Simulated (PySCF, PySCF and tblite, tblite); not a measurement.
**C7H11+: a path driven as rotation about a bond, and NMR exchange**

How fast is rotation about a bond in C7H11+ (`C=C/C=C/[C+](C)C`), and when do the exchanging lines merge?

Computed with tblite 0.8.0 (tight binding) and PySCF 2.14.0 (DFT, with response routines of our own); each step states its level. Atoms count from 0 throughout.

### 1 The molecule as given

18 atoms, charge 1, multiplicity 1; geometry from: force field or distance geometry start.

Bonds of the start (Å): C0–C1 1.35, C0–H7 1.08, C0–H8 1.09, C1–C2 1.43, C1–H9 1.09, C2–C3 1.35, C2–H10 1.09, C3–C4 1.45, C3–H11 1.10, C4–C5 1.50, C4–C6 1.49, C5–H12 1.09, C5–H13 1.10, C5–H14 1.10, C6–H15 1.08, C6–H16 1.09, C6–H17 1.10.

### 2 GFN2-xTB relaxation, start minimum

Job settings and geometry (Å):

```
{"job": {"xc": "GFN2-xTB", "basis": "xTB", "kind": "relax"}, "charge": 1, "multiplicity": 1}
C      3.592600    -0.069400     0.070100
C      2.397600    -0.677300    -0.065400
C      1.147900     0.009100     0.043200
C     -0.044100    -0.602200    -0.096500
C     -1.342000     0.025900     0.004700
C     -1.505200     1.493100     0.242100
C     -2.576300    -0.795900    -0.170300
H      4.515100    -0.624500    -0.004000
H      3.669000     0.996900     0.255700
H      2.378100    -1.755200    -0.234800
H      1.179600     1.081500     0.221900
H     -0.059300    -1.686500    -0.269900
H     -1.030700     2.077700    -0.541200
H     -1.053400     1.775600     1.202500
H     -2.560900     1.785500     0.275800
H     -3.166800    -0.434800    -1.003900
H     -2.352500    -1.852600    -0.339700
H     -3.197300    -0.740400     0.734200
```

Started as:

```
$ OMP_NUM_THREADS=1 python ens_run.py task.json out
```

One launch serves the whole session.

The program printed:

```text
step      E/eV     max force
  0    -546.72742    2.776
  1    -546.79822    1.224
  2    -546.81962    0.337
  3    -546.83376    0.316
  4    -546.84232    0.401
  5    -546.84810    0.211
  6    -546.85181    0.137
  7    -546.85469    0.125
  8    -546.85604    0.092
  9    -546.85679    0.071
 10    -546.85752    0.065
 11    -546.85819    0.084
 12    -546.85858    0.045
 13    -546.85879    0.037
 14    -546.85895    0.035
 15    -546.85911    0.044
 16    -546.85924    0.031
 17    -546.85933    0.023
 18    -546.85937    0.014
 19    -546.85940    0.016
 20    -546.85944    0.018
 21    -546.85950    0.023
 22    -546.85959    0.032
 23    -546.85971    0.042
 24    -546.85983    0.038
 25    -546.85994    0.028
 26    -546.86004    0.029
 27    -546.86011    0.023
 28    -546.86017    0.017
 29    -546.86021    0.015
 30    -546.86025    0.017
 31    -546.86029    0.023
 32    -546.86033    0.021
 33    -546.86036    0.012
 34    -546.86039    0.014
 35    -546.86041    0.017
 36    -546.86044    0.014
 37    -546.86046    0.011
 38    -546.86048    0.013
 39    -546.86050    0.016
 40    -546.86052    0.013
 41    -546.86053    0.006
 42    -546.86053    0.004
 43    -546.86053    0.004
 44    -546.86054    0.004
 45    -546.86054    0.004
 46    -546.86054    0.002
 47    -546.75731    1.292
 48    -546.83116    0.578
 49    -546.85253    0.435
 50    -546.85811    0.235
 51    -546.85991    0.102
 52    -546.86025    0.057
 53    -546.86051    0.030
 54    -546.86061    0.029
 55    -546.86072    0.024
 56    -546.86077    0.018
 57    -546.86080    0.016
 58    -546.86083    0.013
 59    -546.86085    0.009
 60    -546.86086    0.011
 61    -546.86088    0.011
 62    -546.86090    0.013
 63    -546.86092    0.012
 64    -546.86094    0.013
 65    -546.86095    0.012
 66    -546.86097    0.008
 67    -546.86097    0.009
 68    -546.86098    0.007
 69    -546.86099    0.006
 70    -546.86099    0.004
 71    -546.86099    0.005
 72    -546.86099    0.006
 73    -546.86100    0.009
 74    -546.86101    0.009
 75    -546.86102    0.009
 76    -546.86102    0.007
 77    -546.86103    0.006
 78    -546.86104    0.007
 79    -546.86104    0.007
 80    -546.86105    0.005
 81    -546.86105    0.005
 82    -546.86106    0.004
 83    -546.86106    0.004
 84    -546.86106    0.004
 85    -546.86106    0.002
```

Gain 0.134 eV; displacement 0.15 Å root mean square.

### 3 Relaxed scan, rotation

Job settings and geometry (Å):

```
{"job": {"xc": "GFN2-xTB", "basis": "xTB", "coordinate": [["t", [2, 3, 4, 5], 0.25], ["t", [2, 3, 4, 6], 0.25], ["t", [11, 3, 4, 5], 0.25], ["t", [11, 3, 4, 6], 0.25]], "kind": "drive"}, "charge": 1, "multiplicity": 1}
C      3.558257    -0.049997     0.064982
C      2.373761    -0.682534    -0.044539
C      1.139536     0.007601     0.047340
C     -0.081463    -0.618361    -0.070927
C     -1.325104     0.011660    -0.005539
C     -1.484290     1.454662     0.232478
C     -2.542885    -0.780520    -0.184850
H      4.490873    -0.585117    -0.002334
H      3.621739     1.015417     0.224615
H      2.342396    -1.751859    -0.206812
H      1.188486     1.077640     0.208163
H     -0.078787    -1.687937    -0.241486
H     -1.243718     1.996003    -0.687443
H     -0.808738     1.829158     0.999112
H     -2.509069     1.704431     0.495777
H     -3.260549    -0.256689    -0.818291
H     -2.354879    -1.778901    -0.570415
H     -3.041306    -0.877699     0.785943
```

The program printed:

```text
point  coordinate     E/eV
  0    103.500     -546.83600
  1    118.000     -546.76609
  2    132.500     -546.64720
  3    147.100     -546.46724
  4    162.000     -546.24794
  5    178.000     -546.06336
  6    195.400     -546.14159
  7    210.800     -546.36115
  8    225.700     -546.58161
  9    240.100     -546.74546
 10    254.400     -546.83492
 11    268.900     -546.86034
```

The highest point is number 5, 17.8 kcal/mol above the first.

### 4 Nudged elastic band, leg 1

Changed since step 3:

```diff
@@ -1,2 +1,2 @@
-{"job": {"xc": "GFN2-xTB", "basis": "xTB", "coordinate": [["t", [2, 3, 4, 5], 0.25], ["t", [2, 3, 4, 6], 0.25], ["t", [11, 3, 4, 5], 0.25], ["t", [11, 3, 4, 6], 0.25]], "kind": "drive"}, "charge": 1, "multiplicity": 1}
+{"job": {"xc": "GFN2-xTB", "basis": "xTB", "kind": "neb"}, "charge": 1, "multiplicity": 1}
 C      3.558257    -0.049997     0.064982
```

The program printed:

```text
image   E - E0 / eV
  0       0.0000
  1       0.0605
  2       0.2826
  3       0.8188
  4       0.3513
  5       0.0746
  6      -0.0000
```

The highest point is number 3, 18.9 kcal/mol above the first.

### 5 Saddle search, leg 1

Job settings and geometry (Å):

```
{"job": {"xc": "GFN2-xTB", "basis": "xTB", "kind": "saddle"}, "charge": 1, "multiplicity": 1}
C      3.470621    -0.558545     0.539999
C      2.413426    -0.510868    -0.267860
C      1.108336    -0.118160     0.201271
C      0.004215    -0.147883    -0.552113
C     -1.341180     0.212271    -0.192581
C     -1.833773     1.549643    -0.457678
C     -2.196213    -0.780935     0.424190
H      4.444342    -0.834465     0.176892
H      3.396237    -0.326937     1.589924
H      2.504084    -0.763658    -1.314603
H      1.042662     0.205969     1.232131
H      0.074083    -0.524938    -1.572634
H     -2.132609     1.573841    -1.515263
H     -1.054148     2.307744    -0.370293
H     -2.721803     1.805062     0.118960
H     -3.260891    -0.591211     0.294754
H     -1.924351    -1.802998     0.162110
H     -1.993038    -0.693932     1.502796
```

The program printed:

```text
step      E/eV     max force
  0    -546.04230   0.0589
  1    -546.04678   0.0715
  2    -546.04767   0.0326
  3    -546.04779   0.0143
  4    -546.04759   0.0629
  5    -546.04781   0.0082
  6    -546.04782   0.0000
lowest wavenumbers (cm-1): -555.4 72.8 89.8 116.7 155.1 156.2
```

Point group C1; 1 imaginary mode, 555i cm⁻¹, carried by H11, C2, H10. Steps downhill from it reached both ends.

### 6 Shieldings, start: CAM-B3LYP/pcSseg-1

Job settings and geometry (Å):

```
{"job": {"kind": "nmr", "xc": "CAM-B3LYP", "basis": "pcSseg-1", "pop": false}, "charge": 1, "multiplicity": 1}
C      3.558257    -0.049997     0.064982
C      2.373761    -0.682534    -0.044539
C      1.139536     0.007601     0.047340
C     -0.081463    -0.618361    -0.070927
C     -1.325104     0.011660    -0.005539
C     -1.484290     1.454662     0.232478
C     -2.542885    -0.780520    -0.184850
H      4.490873    -0.585117    -0.002334
H      3.621739     1.015417     0.224615
H      2.342396    -1.751859    -0.206812
H      1.188486     1.077640     0.208163
H     -0.078787    -1.687937    -0.241486
H     -1.243718     1.996003    -0.687443
H     -0.808738     1.829158     0.999112
H     -2.509069     1.704431     0.495777
H     -3.260549    -0.256689    -0.818291
H     -2.354879    -1.778901    -0.570415
H     -3.041306    -0.877699     0.785943
```

The program printed:

```text
coarse grid: 14424 points
cycle   1  E = -272.7702039327  dE =  1.247e+00  |g| = 3.208e-01  |ddm| = 3.749e+00
cycle   2  E = -272.7824823321  dE = -1.228e-02  |g| = 2.737e-01  |ddm| = 6.515e-01
cycle   3  E = -272.7993937657  dE = -1.691e-02  |g| = 6.064e-02  |ddm| = 2.614e-01
cycle   4  E = -272.8001947049  dE = -8.009e-04  |g| = 3.257e-02  |ddm| = 8.234e-02
cycle   5  E = -272.8004783203  dE = -2.836e-04  |g| = 2.841e-03  |ddm| = 3.152e-02
cycle   6  E = -272.8004815609  dE = -3.241e-06  |g| = 2.020e-03  |ddm| = 4.374e-03
final grid: 137552 points
cycle   7  E = -272.8604745352  dE = -3.405e-05  |g| = 4.440e-03  |ddm| = 2.420e-02
cycle   8  E = -272.8604764200  dE = -1.885e-06  |g| = 3.649e-03  |ddm| = 6.578e-03
cycle   9  E = -272.8604795971  dE = -3.177e-06  |g| = 5.296e-04  |ddm| = 2.823e-03
cycle  10  E = -272.8604796622  dE = -6.518e-08  |g| = 1.923e-04  |ddm| = 5.462e-04
cycle  11  E = -272.8604796717  dE = -9.505e-09  |g| = 4.706e-05  |ddm| = 2.126e-04
cycle  12  E = -272.8604796723  dE = -5.120e-10  |g| = 7.064e-06  |ddm| = 4.128e-05
converged SCF energy = -272.8604796723

GIAO shielding tensors (ppm)
atom      isotropic    diamagn.    paramagn.     s11        s22        s33       span
  0 C       -2.521     252.738    -255.259   -130.088    -37.656    160.181    290.269
  1 C       38.215     254.623    -216.408    -68.965     27.007    156.604    225.568
  2 C      -10.707     259.749    -270.456   -113.895    -64.460    146.232    260.127
  3 C       41.361     258.002    -216.641    -50.202     38.199    136.086    186.288
  4 C      -72.945     263.902    -336.848   -191.876   -186.907    159.947    351.822
  5 C      156.340     249.506     -93.166    129.844    160.842    178.333     48.489
  6 C      143.735     247.395    -103.659    118.532    138.600    174.074     55.543
  7 H       23.437      25.683      -2.246     19.632     23.807     26.871      7.240
  8 H       23.727      29.818      -6.090     18.607     24.503     28.071      9.464
  9 H       24.219      30.860      -6.641     22.332     22.453     27.872      5.540
 10 H       22.994      36.146     -13.152     17.611     22.384     28.986     11.375
 11 H       24.252      35.445     -11.192     21.825     22.077     28.855      7.030
 12 H       28.707      29.613      -0.906     24.950     27.029     34.142      9.192
 13 H       28.435      31.156      -2.720     24.062     28.067     33.177      9.116
 14 H       28.655      28.410       0.245     24.587     28.791     32.587      8.000
 15 H       28.307      27.133       1.174     24.673     27.796     32.452      7.779
 16 H       28.590      29.501      -0.911     24.544     27.881     33.346      8.802
 17 H       28.303      26.795       1.507     25.082     26.611     33.215      8.132
```

Wall time 41 s (1 thread of Intel Xeon Platinum 8488C, shared host); peak memory 0.88 GiB.

In short: HOMO -13.49 eV, LUMO -7.25 eV.

### 7 Shieldings, saddle of leg 1: CAM-B3LYP/pcSseg-1

Job settings and geometry (Å):

```
{"job": {"kind": "nmr", "xc": "CAM-B3LYP", "basis": "pcSseg-1", "pop": false}, "charge": 1, "multiplicity": 1}
C      3.484604    -0.506456     0.530261
C      2.407951    -0.544379    -0.250909
C      1.104779    -0.144345     0.217131
C      0.002364    -0.168163    -0.540427
C     -1.341706     0.201329    -0.188555
C     -1.809189     1.549669    -0.444398
C     -2.224173    -0.784025     0.402857
H      4.452683    -0.807144     0.170536
H      3.434883    -0.173793     1.554263
H      2.478548    -0.881106    -1.275637
H      1.040589     0.192116     1.243885
H      0.082875    -0.509567    -1.572475
H     -2.146411     1.587509    -1.489668
H     -1.008493     2.286844    -0.375342
H     -2.672511     1.822077     0.161681
H     -3.280747    -0.544176     0.293246
H     -1.999630    -1.801588     0.082180
H     -2.006414    -0.774801     1.481370
```

The program printed:

```text
coarse grid: 14424 points
cycle   1  E = -272.6950958497  dE =  1.335e+00  |g| = 4.523e-01  |ddm| = 3.706e+00
cycle   2  E = -272.6963124859  dE = -1.217e-03  |g| = 4.953e-01  |ddm| = 1.042e+00
cycle   3  E = -272.7567356880  dE = -6.042e-02  |g| = 6.147e-02  |ddm| = 5.133e-01
cycle   4  E = -272.7575095995  dE = -7.739e-04  |g| = 4.017e-02  |ddm| = 7.935e-02
cycle   5  E = -272.7578821894  dE = -3.726e-04  |g| = 3.849e-03  |ddm| = 3.599e-02
cycle   6  E = -272.7578890094  dE = -6.820e-06  |g| = 1.858e-03  |ddm| = 7.397e-03
final grid: 137552 points
cycle   7  E = -272.8181291294  dE = -3.187e-05  |g| = 3.507e-03  |ddm| = 2.369e-02
cycle   8  E = -272.8181305573  dE = -1.428e-06  |g| = 2.692e-03  |ddm| = 4.820e-03
cycle   9  E = -272.8181322607  dE = -1.703e-06  |g| = 3.216e-04  |ddm| = 1.877e-03
cycle  10  E = -272.8181322794  dE = -1.870e-08  |g| = 2.124e-04  |ddm| = 4.163e-04
cycle  11  E = -272.8181322909  dE = -1.151e-08  |g| = 2.824e-05  |ddm| = 2.087e-04
cycle  12  E = -272.8181322913  dE = -3.844e-10  |g| = 1.234e-05  |ddm| = 4.385e-05
converged SCF energy = -272.8181322913

GIAO shielding tensors (ppm)
atom      isotropic    diamagn.    paramagn.     s11        s22        s33       span
  0 C       34.226     252.650    -218.424    -91.540     32.746    161.473    253.013
  1 C       42.955     254.738    -211.783    -65.946     44.496    150.314    216.260
  2 C       43.791     257.432    -213.641    -46.726     25.069    153.029    199.755
  3 C       40.107     265.261    -225.154    -43.051     69.325     94.046    137.097
  4 C     -189.852     263.335    -453.187   -389.913   -330.723    151.081    540.994
  5 C      127.396     249.961    -122.565     81.080    138.648    162.460     81.380
  6 C      126.918     250.252    -123.334     79.606    141.757    159.392     79.786
  7 H       24.955      26.328      -1.373     22.027     24.742     28.097      6.071
  8 H       25.154      30.657      -5.503     21.061     25.312     29.088      8.028
  9 H       25.149      30.686      -5.537     23.311     23.754     28.383      5.072
 10 H       25.791      35.779      -9.988     22.379     24.746     30.248      7.869
 11 H       24.831      34.040      -9.209     24.469     24.820     25.204      0.735
 12 H       27.727      26.471       1.256     24.253     26.683     32.246      7.993
 13 H       27.393      30.112      -2.718     24.419     27.900     29.861      5.442
 14 H       27.231      27.883      -0.652     24.555     27.236     29.902      5.347
 15 H       27.148      27.371      -0.223     24.314     27.233     29.897      5.583
 16 H       27.376      29.416      -2.040     24.163     27.383     30.582      6.420
 17 H       28.016      28.790      -0.774     24.626     27.353     32.069      7.443
```

Wall time 34 s (1 thread of Intel Xeon Platinum 8488C, shared host); peak memory 0.89 GiB.

In short: HOMO -12.25 eV, LUMO -7.37 eV.

### 8 Barriers, rates and exchange

Job settings and geometry (Å):

```
{"job": {"smiles": "C=CC=C[C+](C)C", "charge": 1, "mult": 1, "motion": "rotation", "what": "allyl or dienyl ion", "atoms": [3, 4], "drives": [{"terms": [["t", [2, 3, 4, 5], 0.25], ["t", [2, 3, 4, 6], 0.25], ["t", [11, 3, 4, 5], 0.25], ["t", [11, 3, 4, 6], 0.25]], "by": 180, "n": 12}], "study": "path", "level": {"kind": "nmr", "xc": "CAM-B3LYP", "basis": "pcSseg-1"}, "fields": [80, 200, 270], "first": 1, "seed": 725, "kind": "path"}, "charge": 1, "multiplicity": 1}
C      3.558257    -0.049997     0.064982
C      2.373761    -0.682534    -0.044539
C      1.139536     0.007601     0.047340
C     -0.081463    -0.618361    -0.070927
C     -1.325104     0.011660    -0.005539
C     -1.484290     1.454662     0.232478
C     -2.542885    -0.780520    -0.184850
H      4.490873    -0.585117    -0.002334
H      3.621739     1.015417     0.224615
H      2.342396    -1.751859    -0.206812
H      1.188486     1.077640     0.208163
H     -0.078787    -1.687937    -0.241486
H     -1.243718     1.996003    -0.687443
H     -0.808738     1.829158     0.999112
H     -2.509069     1.704431     0.495777
H     -3.260549    -0.256689    -0.818291
H     -2.354879    -1.778901    -0.570415
H     -3.041306    -0.877699     0.785943
```

The program printed:

```text
stationary points (kcal/mol above the start)
  n  kind          group   xTB      DFT    lowest mode
  0  minimum      C1       0.00     0.00      23.3
  1  saddle       C1      18.75    26.61    -555.4
  2  minimum      C1      -0.00     0.00      39.7

GFN2-xTB energies: T/K, barrier G, reaction G (kcal/mol), k forward, k back (1/s)
 150.00    16.99     0.08   5.57e-13    7.2e-13
 200.00    17.06     0.10   9.54e-07   1.23e-06
 250.00    17.14     0.13    0.00544    0.00705
 298.15    17.22     0.15       1.49       1.93
 350.00    17.30     0.18        114        148
 400.00    17.39     0.20   2.62e+03   3.39e+03
 500.00    17.57     0.25   2.17e+05    2.8e+05

CAM-B3LYP/pcSseg-1 + D3(BJ) energies: T/K, barrier G, reaction G (kcal/mol), k forward, k back (1/s)
 150.00    24.84     0.08   2.01e-24    2.6e-24
 200.00    24.91     0.10    2.5e-15   3.24e-15
 250.00    24.99     0.13   7.42e-10   9.62e-10
 298.15    25.07     0.15   2.61e-06   3.38e-06
 350.00    25.16     0.18    0.00142    0.00185
 400.00    25.25     0.21      0.134      0.174
 500.00    25.43     0.25       80.1        104
```

Barriers by level (kcal/mol; entropies in cal/(mol K)). Zero-point and thermal terms come from xTB in every row. ΔG‡ leaves symmetry out; the rate counts one path; effective ΔG‡, where given, is the barrier that would give that rate by Eyring's equation alone:

```tsv
level	ΔE‡	with zero-point	ΔH‡	ΔS‡	ΔG‡ (298 K)	ΔE of reaction	k at 298 K (1/s)	effective ΔG‡
GFN2-xTB	18.75	16.86	16.62	-2.0	17.22	0.00	1.5	17.22
CAM-B3LYP/pcSseg-1 + D3(BJ)	26.61	24.71	24.47	-2.0	25.07	0.00	2.6e-06	25.07
```

Sites that the driver pairs across this motion, and where their lines would merge (no couplings; faster rotations or exchange between molecules can average them sooner):

```tsv
nucleus	sites: shielding (ppm)	proton frequency (MHz)	spread (Hz)	coalescence (K)	lines at 298 K
¹³C	C5: 156.3; C6: 143.7	80	254	541	2
¹³C	C5: 156.3; C6: 143.7	200	634	563	2
¹³C	C5: 156.3; C6: 143.7	270	856	570	2
¹H	H12, H13, H14: 28.60; H15, H16, H17: 28.40	80	16	484	2
¹H	H12, H13, H14: 28.60; H15, H16, H17: 28.40	200	40	502	2
¹H	H12, H13, H14: 28.60; H15, H16, H17: 28.40	270	54	508	2
```

### 9 Results

```
                             quantity                               value
barrier (CAM-B3LYP/pcSseg-1 + D3(BJ))  ΔE‡ 26.6, ΔG‡(298 K) 25.1 kcal/mol
                   barrier (GFN2-xTB)                   ΔE‡ 18.8 kcal/mol
                        rate at 298 K                         2.6e-06 s⁻¹
                      end of the path   the start, renumbered or mirrored
                coalescence of ¹³C C5                    570 K at 270 MHz
```

In words: DFT puts the top 26.6 kcal/mol above the start (xTB: 18.8); the rate from the DFT barrier is 2.6e-06 s⁻¹ at 298 K. An error of 1.4 kcal/mol changes that rate tenfold. The ¹³C lines of C5 and its partners, 856 Hz apart at 270 MHz, merge at 570 K, so by this path alone the exchange at 298 K is slow for them; other paths were not followed.
